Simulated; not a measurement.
# Ge3PdRu: one candidate of a structure search, part 3 of 3

The task: take a trial cell of Ge3PdRu to zero force and stress.

DFT PBE, scalar-relativistic, plane waves, PAW.

## 6. Changed: ecutwfc 500 eV, basis.precision f64, eigensolver.kind davidson

input.yaml

```yaml
crystal:
  lattice:
    - [4.7395312756, 0.0, 0.0]
    - [0.0, 4.7395312756, 0.0]
    - [0.0, 0.0, 4.7395312756]
  atoms:
    - { symbol: Ge, position: [0.0, 0.0, 0.5] }
    - { symbol: Ge, position: [0.0, 0.5, 0.0] }
    - { symbol: Ge, position: [0.5, 0.0, 0.0] }
    - { symbol: Ru, position: [0.5, 0.5, 0.5], spin: 2.26 }
    - { symbol: Pd, position: [0.0, 0.0, 0.0] }
basis:
  ecutwfc: "500 eV"
  precision: f64
kpoints:
  mp_grid: { grid: [8, 8, 8] }
hamiltonian:
  xc: pbe
scf:
  occupations: { method: gaussian, width: 0.1 }
  eigensolver: { kind: davidson }
output:
  forces: true
  eigenvalues: true
  stress: true
magnetization:
  spin_polarized: true
relax:
  adjacent_minimum: "off"
  f_tol: 0.01
  max_steps: 80
  cell: { stress_tol: 0.05 }
```

Command:

```
$ dft run input.yaml --threads 1 --pin off --max-ram 2560MiB --backend cpu --events-out ev --progress --plain --runs-dir out
```

Output:

```text
Warning: RAYON_NUM_THREADS=1 ignored (pool sized by the plan → 1); use --threads N
Engine: dft, x86_64-unknown-linux-gnu
Pseudopotentials: kind: paw
Pseudopotential: Ge, paw, valence charge 14, recommended cutoff 420 eV (normal), Ge.paw
Pseudopotential: Ru, paw, valence charge 16, recommended cutoff 420 eV (normal), Ru.paw
Pseudopotential: Pd, paw, valence charge 18, recommended cutoff 420 eV (normal), Pd.paw
Functional definition: PBE
  parameter kappa = 0.804
  parameter beta = 0.06672455060314922
  exchange = pbe_x(kappa = kappa, mu = beta*pi^2/3)
  correlation = pbe_c(beta = beta)
Crystal: 5 atoms, lattice volume = 106.465 Å³
Basis set: ecut = 500 eV, 2721 PW (Γ), exchange–correlation on 72×72×72 points (8 copies of the dense FFT grid, shifted against one another)
Bands: 47, of which v1, the nominal top of the filled ones, is band 38 counted from 1 (37 counted from 0)
Symmetry: 48 space group operations
Space group: Pm-3m (ITA 221), of the structure as read, at distance tolerance 4.7e-5 Å
Magnetic group: BNS 221.92 (UNI 1594), of the structure as read, at distance tolerance 4.7e-5 Å
k-points: 35 of 512
Non-local potential: Ge, projectors of the file, l = 0: 2, l = 1: 2, l = 2: 3, l = 3: 1
Non-local potential: Ru, projectors of the file, l = 0: 3, l = 1: 2, l = 2: 2, l = 3: 1
Non-local potential: Pd, projectors of the file, l = 0: 2, l = 1: 2, l = 2: 2, l = 3: 1
PAW form: soft (Blöchl's): semilocal exchange-correlation on the pseudo side does not see the compensation charge
PAW one-centre angular grid: Ge, 590 points (default); XC on 64 Gauss nodes
PAW one-centre angular grid: Ru, 590 points (default); XC on 64 Gauss nodes
PAW one-centre angular grid: Pd, 590 points (default); XC on 64 Gauss nodes
Initial density: superposition of atomic densities (chi_scale 0.1, normalization cell)
Starting moments: Σ|m| = 2.26 μB on 1 of 5 sites
Initial wavefunctions: pseudopotential atomic-orbital guess
Functional: x = pbe(κ = 0.804, μ = 0.2195149727645171), c = pbe(β = 0.06672455060314922)
iter 1 solved again at ethr=3.39e-2 eV; its pass at ethr=1.00e-1 eV (dr2=2.58e1 eV) is discarded
SCF iter   1: F=—  HF=-25734.823768 eV  |F-HF|=—  |Δ(HF+E_count)|=         —  Δρ=6.62e-2 (↑6.62e-2 ↓6.03e-2)  dr2=2.59e1  dr2_m=4.15e-2  M=1.534 μB ∫|m|=2.217 μB  β_m=0.30  ethr=3.39e-2  ⟨swp⟩=2.2  Hψ=14884  notcnv=0
Mixer restart at iter 1: flushing history
preconditioner: auto → Kerker (q_TF=auto, 2.579 Å⁻¹)  [metal: Δε(μ)=0.005 eV  Ē_g=17.149 eV  σ=0.100 eV  W_gap=0.03  n_scr=26 (ndim 8)  ℏωp=27.9 eV  f_vac=0.000  D(μ)=8.38/eV (n_scr^D=92)]
spin=Collinear: Kerker preconditioning applied to the charge; magnetization (m = ρ↑ − ρ↓) channel mixes plain (no charge-response kernel on spin).
iter 2 solved again at ethr=1.25e-3 eV; its pass at ethr=3.39e-2 eV (dr2=9.53e-1 eV) is discarded
SCF iter   2: F=—  HF=-25731.845026 eV  |F-HF|=—  |Δ(HF+E_count)|=    2.98e0  Δρ=1.48e-2 (↑1.48e-2 ↓1.45e-2)  dr2=8.86e-1  dr2_m=3.07e-3  M=1.898 μB ∫|m|=2.206 μB  β_m=0.32  ethr=1.25e-3  ⟨swp⟩=3.4  Hψ=13800  notcnv=0  defer=11
SCF iter   3: F=—  HF=-25731.723903 eV  |F-HF|=—  |Δ(HF+E_count)|=   1.21e-1  Δρ=9.47e-3 (↑9.47e-3 ↓9.29e-3)  dr2=2.47e-1  dr2_m=1.91e-3  M=1.851 μB ∫|m|=2.212 μB  β_m=0.60  ethr=1.17e-3  ⟨swp⟩=2.6  Hψ=6597  notcnv=0  defer=4
SCF iter   4: F=—  HF=-25731.706301 eV  |F-HF|=—  |Δ(HF+E_count)|=         —  Δρ=2.45e-3 (↑2.39e-3 ↓2.45e-3)  dr2=1.67e-2  dr2_m=1.87e-3  M=1.712 μB ∫|m|=2.171 μB  β_m=0.60  ethr=3.25e-4  ⟨swp⟩=3.5  Hψ=7704  notcnv=0  defer=10
Mixer restart at iter 4: flushing history
SCF iter   5: F=—  HF=-25731.706431 eV  |F-HF|=—  |Δ(HF+E_count)|=   1.30e-4  Δρ=1.68e-3 (↑1.26e-3 ↓1.68e-3)  dr2=6.80e-3  dr2_m=8.50e-4  M=1.688 μB ∫|m|=2.160 μB  β_m=0.80  ethr=2.20e-5  ⟨swp⟩=2.9  Hψ=6215  notcnv=0  defer=2
SCF iter   6: F=—  HF=-25731.706736 eV  |F-HF|=—  |Δ(HF+E_count)|=   3.05e-4  Δρ=1.12e-3 (↑6.45e-4 ↓1.12e-3)  dr2=2.12e-3  dr2_m=2.57e-4  M=1.687 μB ∫|m|=2.171 μB  β_m=0.86  ethr=8.94e-6  ⟨swp⟩=3.0  Hψ=6599  notcnv=0  defer=2
SCF iter   7: F=—  HF=-25731.707025 eV  |F-HF|=—  |Δ(HF+E_count)|=   2.89e-4  Δρ=9.66e-4 (↑3.00e-4 ↓9.66e-4)  dr2=3.84e-4  dr2_m=3.31e-4  M=1.692 μB ∫|m|=2.184 μB  β_m=0.93  ethr=2.79e-6  ⟨swp⟩=3.0  Hψ=7375  notcnv=0  defer=2
SCF iter   8: F=—  HF=-25731.707391 eV  |F-HF|=—  |Δ(HF+E_count)|=   3.66e-4  Δρ=8.54e-4 (↑2.64e-4 ↓8.54e-4)  dr2=3.22e-4  dr2_m=2.51e-4  M=1.704 μB ∫|m|=2.196 μB  β_m=0.96  ethr=5.05e-7  ⟨swp⟩=3.2  Hψ=8242  notcnv=0  defer=1
SCF iter   9: F=—  HF=-25731.707775 eV  |F-HF|=—  |Δ(HF+E_count)|=   3.84e-4  Δρ=5.82e-4 (↑1.27e-4 ↓5.82e-4)  dr2=1.34e-4  dr2_m=9.38e-5  M=1.714 μB ∫|m|=2.207 μB  β_m=0.98  ethr=4.23e-7  ⟨swp⟩=3.4  Hψ=8012  notcnv=0
SCF iter  10: F=—  HF=-25731.707999 eV  |F-HF|=—  |Δ(HF+E_count)|=   2.24e-4  Δρ=3.96e-4 (↑1.13e-4 ↓3.96e-4)  dr2=9.39e-5  dr2_m=4.27e-5  M=1.717 μB ∫|m|=2.211 μB  β_m=0.99  ethr=1.76e-7  ⟨swp⟩=3.9  Hψ=8608  notcnv=0
SCF iter  11: F=—  HF=-25731.708170 eV  |F-HF|=—  |Δ(HF+E_count)|=   1.71e-4  Δρ=2.05e-4 (↑6.03e-5 ↓2.05e-4)  dr2=2.68e-5  dr2_m=1.13e-5  M=1.723 μB ∫|m|=2.216 μB  β_m=1.00  ethr=1.24e-7  ⟨swp⟩=3.3  Hψ=8351  notcnv=0  defer=1
SCF iter  12: F=—  HF=-25731.708209 eV  |F-HF|=—  |Δ(HF+E_count)|=   3.88e-5  Δρ=9.33e-5 (↑3.28e-5 ↓9.33e-5)  dr2=2.04e-5  dr2_m=2.59e-6  M=1.728 μB ∫|m|=2.220 μB  β_m=1.00  ethr=3.53e-8  ⟨swp⟩=3.9  Hψ=7433  notcnv=0  defer=1
SCF iter  13: F=—  HF=-25731.708210 eV  |F-HF|=—  |Δ(HF+E_count)|=   6.46e-7  Δρ=1.68e-5 (↑1.09e-5 ↓1.68e-5)  dr2=1.47e-6  dr2_m=6.72e-8  M=1.728 μB ∫|m|=2.220 μB  β_m=1.00  ethr=2.68e-8  ⟨swp⟩=3.1  Hψ=6833  notcnv=0
SCF iter  14: F=—  HF=-25731.708210 eV  |F-HF|=—  |Δ(HF+E_count)|=   1.14e-8  Δρ=4.53e-6 (↑4.53e-6 ↓3.74e-6)  dr2=1.06e-7  dr2_m=4.84e-10  M=1.728 μB ∫|m|=2.220 μB  β_m=1.00  ethr=1.94e-9  ⟨swp⟩=3.0  Hψ=6400  notcnv=0
SCF iter  15: F=—  HF=-25731.708210 eV  |F-HF|=—  |Δ(HF+E_count)|=   1.05e-8  Δρ=2.08e-6 (↑1.97e-6 ↓2.08e-6)  dr2=1.75e-8  dr2_m=4.41e-10  M=1.728 μB ∫|m|=2.220 μB  β_m=1.00  ethr=1.39e-10  ⟨swp⟩=3.1  Hψ=7047  notcnv=0
SCF iter  16: F=-25731.708210 eV  HF=-25731.708210 eV  |F-HF|=7.53e-8  |Δ(HF+E_count)|=   5.35e-9  Δρ=4.61e-6 (↑1.43e-6 ↓4.61e-6)  dr2=8.32e-8  dr2_m=3.55e-9  M=1.728 μB ∫|m|=2.220 μB  ethr=2.31e-11  ⟨swp⟩=3.0  Hψ=6987  notcnv=0
the search or the solves at the SCF's close seem to have found levels that the self-consistency loop had missed (the run counts 2). By its estimate they hold under 1e-12 electrons; where the run keeps them, the occupations were computed again with them
SCF 1 converged in 16 iterations: F = -25731.708210 eV  dr2 = 8.32e-8
  Residual-converged pass: ⟨swp⟩=2.0  Hψ=4948  notcnv=0  max |occ|·‖R‖ = 6.6e-6 eV (tolerance 6.7e-6 eV)  dr2=8.36e-8  dr2_m=3.53e-9  dr2_onsite=2.24e-9  max |Δocc| = 2.0e-9
relax step   1: F+E_penalty+E_count = -25731.70820952 eV  Δ(F+E_penalty+E_count) = +0.000e0 eV  max|allowed force component| = 2.489e-28 eV/Å  Δτ_max = 0.0000 Å  P = +1.492 GPa  Ω = 106.465 Å³  (16 SCF iters, dr2 threshold 1.00e-7 eV, accepted)
[... 24 lines left out ...]
relax step   2: F+E_penalty+E_count = -25731.71789830 eV  Δ(F+E_penalty+E_count) = -9.689e-3 eV  max|allowed force component| = 1.362e-29 eV/Å  Δτ_max = 0.0000 Å  P = +0.226 GPa  Ω = 108.357 Å³  energy of the carried Pulay correction = -3.574e-4 eV  (12 SCF iters, dr2 threshold 5.00e-7 eV, accepted)
[... 17 lines left out ...]
relax step   3: F+E_penalty+E_count = -25731.71808368 eV  Δ(F+E_penalty+E_count) = -1.854e-4 eV  max|allowed force component| = 1.430e-29 eV/Å  Δτ_max = 0.0000 Å  P = +0.006 GPa  Ω = 108.702 Å³  energy of the carried Pulay correction = -4.220e-4 eV  (11 SCF iters, dr2 threshold 1.28e-7 eV, accepted)
[... 20 lines left out ...]
relax step   4: F+E_penalty+E_count = -25731.71853784 eV  Δ(F+E_penalty+E_count) = -4.542e-4 eV  max|allowed force component| = 1.090e-29 eV/Å  Δτ_max = 0.0000 Å  P = +0.010 GPa  Ω = 108.702 Å³  stress off target by 1.05e-2 GPa  SCF on the basis re-selected at this cell (its energy is not comparable with the rows above)  (13 SCF iters)
basis re-selected at this cell: Δ(F+E_penalty+E_count) = -4.542e-4 eV, ΔP = +0.005 GPa vs the last step (what re-selecting the basis moved, of the pressure what is left beyond the Pulay correction that the steps carried, after the strain that the cell walked since its last selection, with what the two solves' SCF thresholds leave and, on support functions, any second-order correction that the steps lacked; it is no measure of the basis error at this ecutwfc). This SCF's stress stands 1.05e-2 GPa from its target on what of the cell is left free (relax.cell.stress_tol is 5.00e-2 GPa) and its largest allowed force component is 1.09e-29 eV/Å (relax.f_tol is 1.00e-2 eV/Å): within both
SCF converged after 13 iterations
Magnetization: 1.7864 μB (38.8932 up, 37.1068 down)
Absolute magnetization: 2.3173 μB (∫|ρ↑−ρ↓|, with the PAW one-centre terms)
Spin contamination: 0.1924 ħ² per cell (⟨S²⟩ above its minimum at these occupations)
Per-site moments (μB) at R_I (Å): [(-0.021493999700325395, 0.9843279618071986), (-0.02149399970032613, 0.9843279618071986), (-0.021493999700325676, 0.9843279618071986), (1.9517154747143317, 1.3920499534108062), (-0.024389188139195335, 0.9843279618071986)]
Free energy (F): -25731.718538 eV
Harris-Foulkes:  -25731.718538 eV  (|F-HF|=3.64e-11)
Internal energy: -25731.680824 eV  (E = F + TS)
E sigma→0 (E₀):  -25731.699681 eV
Entropy (-TS):   -0.037714 eV (-7.543 meV/atom)
Fermi energy:    10.615443 eV
--- Per-component energies (eV) ---
  E_band       = -931.648311
  E_kinetic    = 1356.541924
  E_local      = -11865.407662  (includes V_loc(G=0)·N_el)
  E_nonlocal   = 1812.095515
  E_hartree    = 4939.621232
  E_xc         = -580.794097
  E_vxc        = -637.180698  (∫ρ·V_xc dr)
  E_paw        = -13264.035512  (= ΣΔE_a)
  E_vpaw       = -1476.940059  (= ΣTr[D̂ρ^β])
  E_aug_tail   = 0.000247  (compensation charges beyond the density's cutoff)
  E_ewald      = -8129.702472
  E_smearing   = -0.037714  (= −TS)
  E_closure    = 0.000000  (closes the sum)
  Σ components = -25731.718538   (vs F -25731.718538, Δ=0.00e0)
--- Forces (eV/Å), atoms counted from 1 ---
  atom   1  Ge    -0.00000000     0.00000000     0.00000000
  atom   2  Ge    -0.00000000    -0.00000000     0.00000000
  atom   3  Ge    -0.00000000    -0.00000000     0.00000000
  atom   4  Ru     0.00000000     0.00000000     0.00000000
  atom   5  Pd     0.00000000    -0.00000000     0.00000000
  max |Σ_I F_I| component: 8.61e-30 eV/Å
--- Stress (GPa, compression-positive) ---
        0.010471      -0.000000       0.000000
       -0.000000       0.010471      -0.000000
        0.000000      -0.000000       0.010471
  P = ⅓ Tr σ = 0.0105 GPa (0.105 kbar)
--- Band table (eV; the first three rows and the last of 70) ---
  k-point 0 ↑: bands = ["-75.0477", "-61.9083", "-40.8231", "-40.8231", "-40.8231", "-31.9592", "-31.9592", "-31.9592", "-14.2313", "-14.2313", "-14.2266", "-14.2256", "-14.2256", "-14.2256", "-14.2134", "-14.2134", "-14.2076", "-14.2059", "-14.2059", "-14.2059", "-14.1567", "-14.1567", "-14.1567", "-0.3504", "2.4025", "2.4025", "6.4896", "6.4896", "6.4896", "7.6228", "7.6228", "7.6228", "8.3286", "8.3286", "9.2945", "9.2945", "9.2945", "9.8554", "9.8554", "10.8410", "12.3196", "12.3196", "12.3196", "13.4678", "13.4678", "13.4678", "17.8741"]
[... 3 lines left out ...]
--- Relaxed structure (3 steps of the walk, 3 accepted, 1 SCFs on fresh bases) ---
  F+E_penalty+E_count = -25731.71853784 eV   max|allowed force component| = 1.090e-29 eV/Å   (the final SCF, on the basis selected at the relaxed cell)
  cell:  # Å, volume = 108.7020 Å³
    - [4.7724992087621745, -1.6049416203226964e-34, 1.925929944387236e-34]
    - [-1.6049416203226964e-34, 4.7724992087621745, 0.0]
    - [3.851859888774472e-34, 0.0, 4.7724992087621745]
  atoms:
    - { symbol: Ge, position: [-6.704849537754527e-35, -1.5400181220894598e-47, 0.5] }
    - { symbol: Ge, position: [-1.6863712473748587e-34, 0.5, 3.521739151143625e-35] }
    - { symbol: Ge, position: [0.5, 2.167224093012058e-34, 2.167224093010987e-35] }
    - { symbol: Ru, position: [0.5, 0.5, 0.5] }
    - { symbol: Pd, position: [3.257608714810558e-34, -1.286789305225736e-34, 1.3545150581387966e-36] }
```

It took 3.2 min on 1 thread of Intel Xeon Platinum 8259CL at 2.50GHz (Skylake/Cascade Lake), shared host; peak memory 0.67 GiB.

| run | ending | energy change | pressure (GPa) | gap (eV) | abs. moment (μB) | force (eV/Å) | cycles | time |
| --- | --- | --- | --- | --- | --- | --- | --- | --- |
| step 5 | converged | 0 | 0.0 | 0.00 | 2.32 | 0.00 | - | 2.2 min |
| variant | converged | -1.6 meV/atom | 0.0 | 0.00 | 2.32 | 0.00 | - | 3.2 min |

Changing the cutoff, arithmetic precision and solver moves the energy by -1.6 meV/atom. More plane waves (500 against 420 eV) lower the energy, so the reference carries about that much basis error. Cost: 3.2 min against 2.2 min.

## 7. What came out

This closing draws on all 3 parts. Changes of volume or cell count from the first structure of part 1.

| quantity | value |
| --- | --- |
| symmetry at the end (tolerance 0.05 Å) | space group Pm-3m (No. 221) |
| conventional cell | a = 4.773 Å, b = 4.773 Å, c = 4.773 Å, α = 90.00°, β = 90.00°, γ = 90.00° |
| volume | 21.74 Å³/atom |
| energy over the elements | +0.96 eV/atom |
| gap on the mesh | none (metal) |
| total moment | 1.79 μB/cell |

**Reading.** The space group Pm-3m (No. 221) is kept, and the volume per atom grows by 56.0 % from the first guess. With a positive formation energy it can't be a ground state. No finished test with a distortion of lower symmetry is shown, so the end may be a saddle point. Other magnetic orders were not searched.
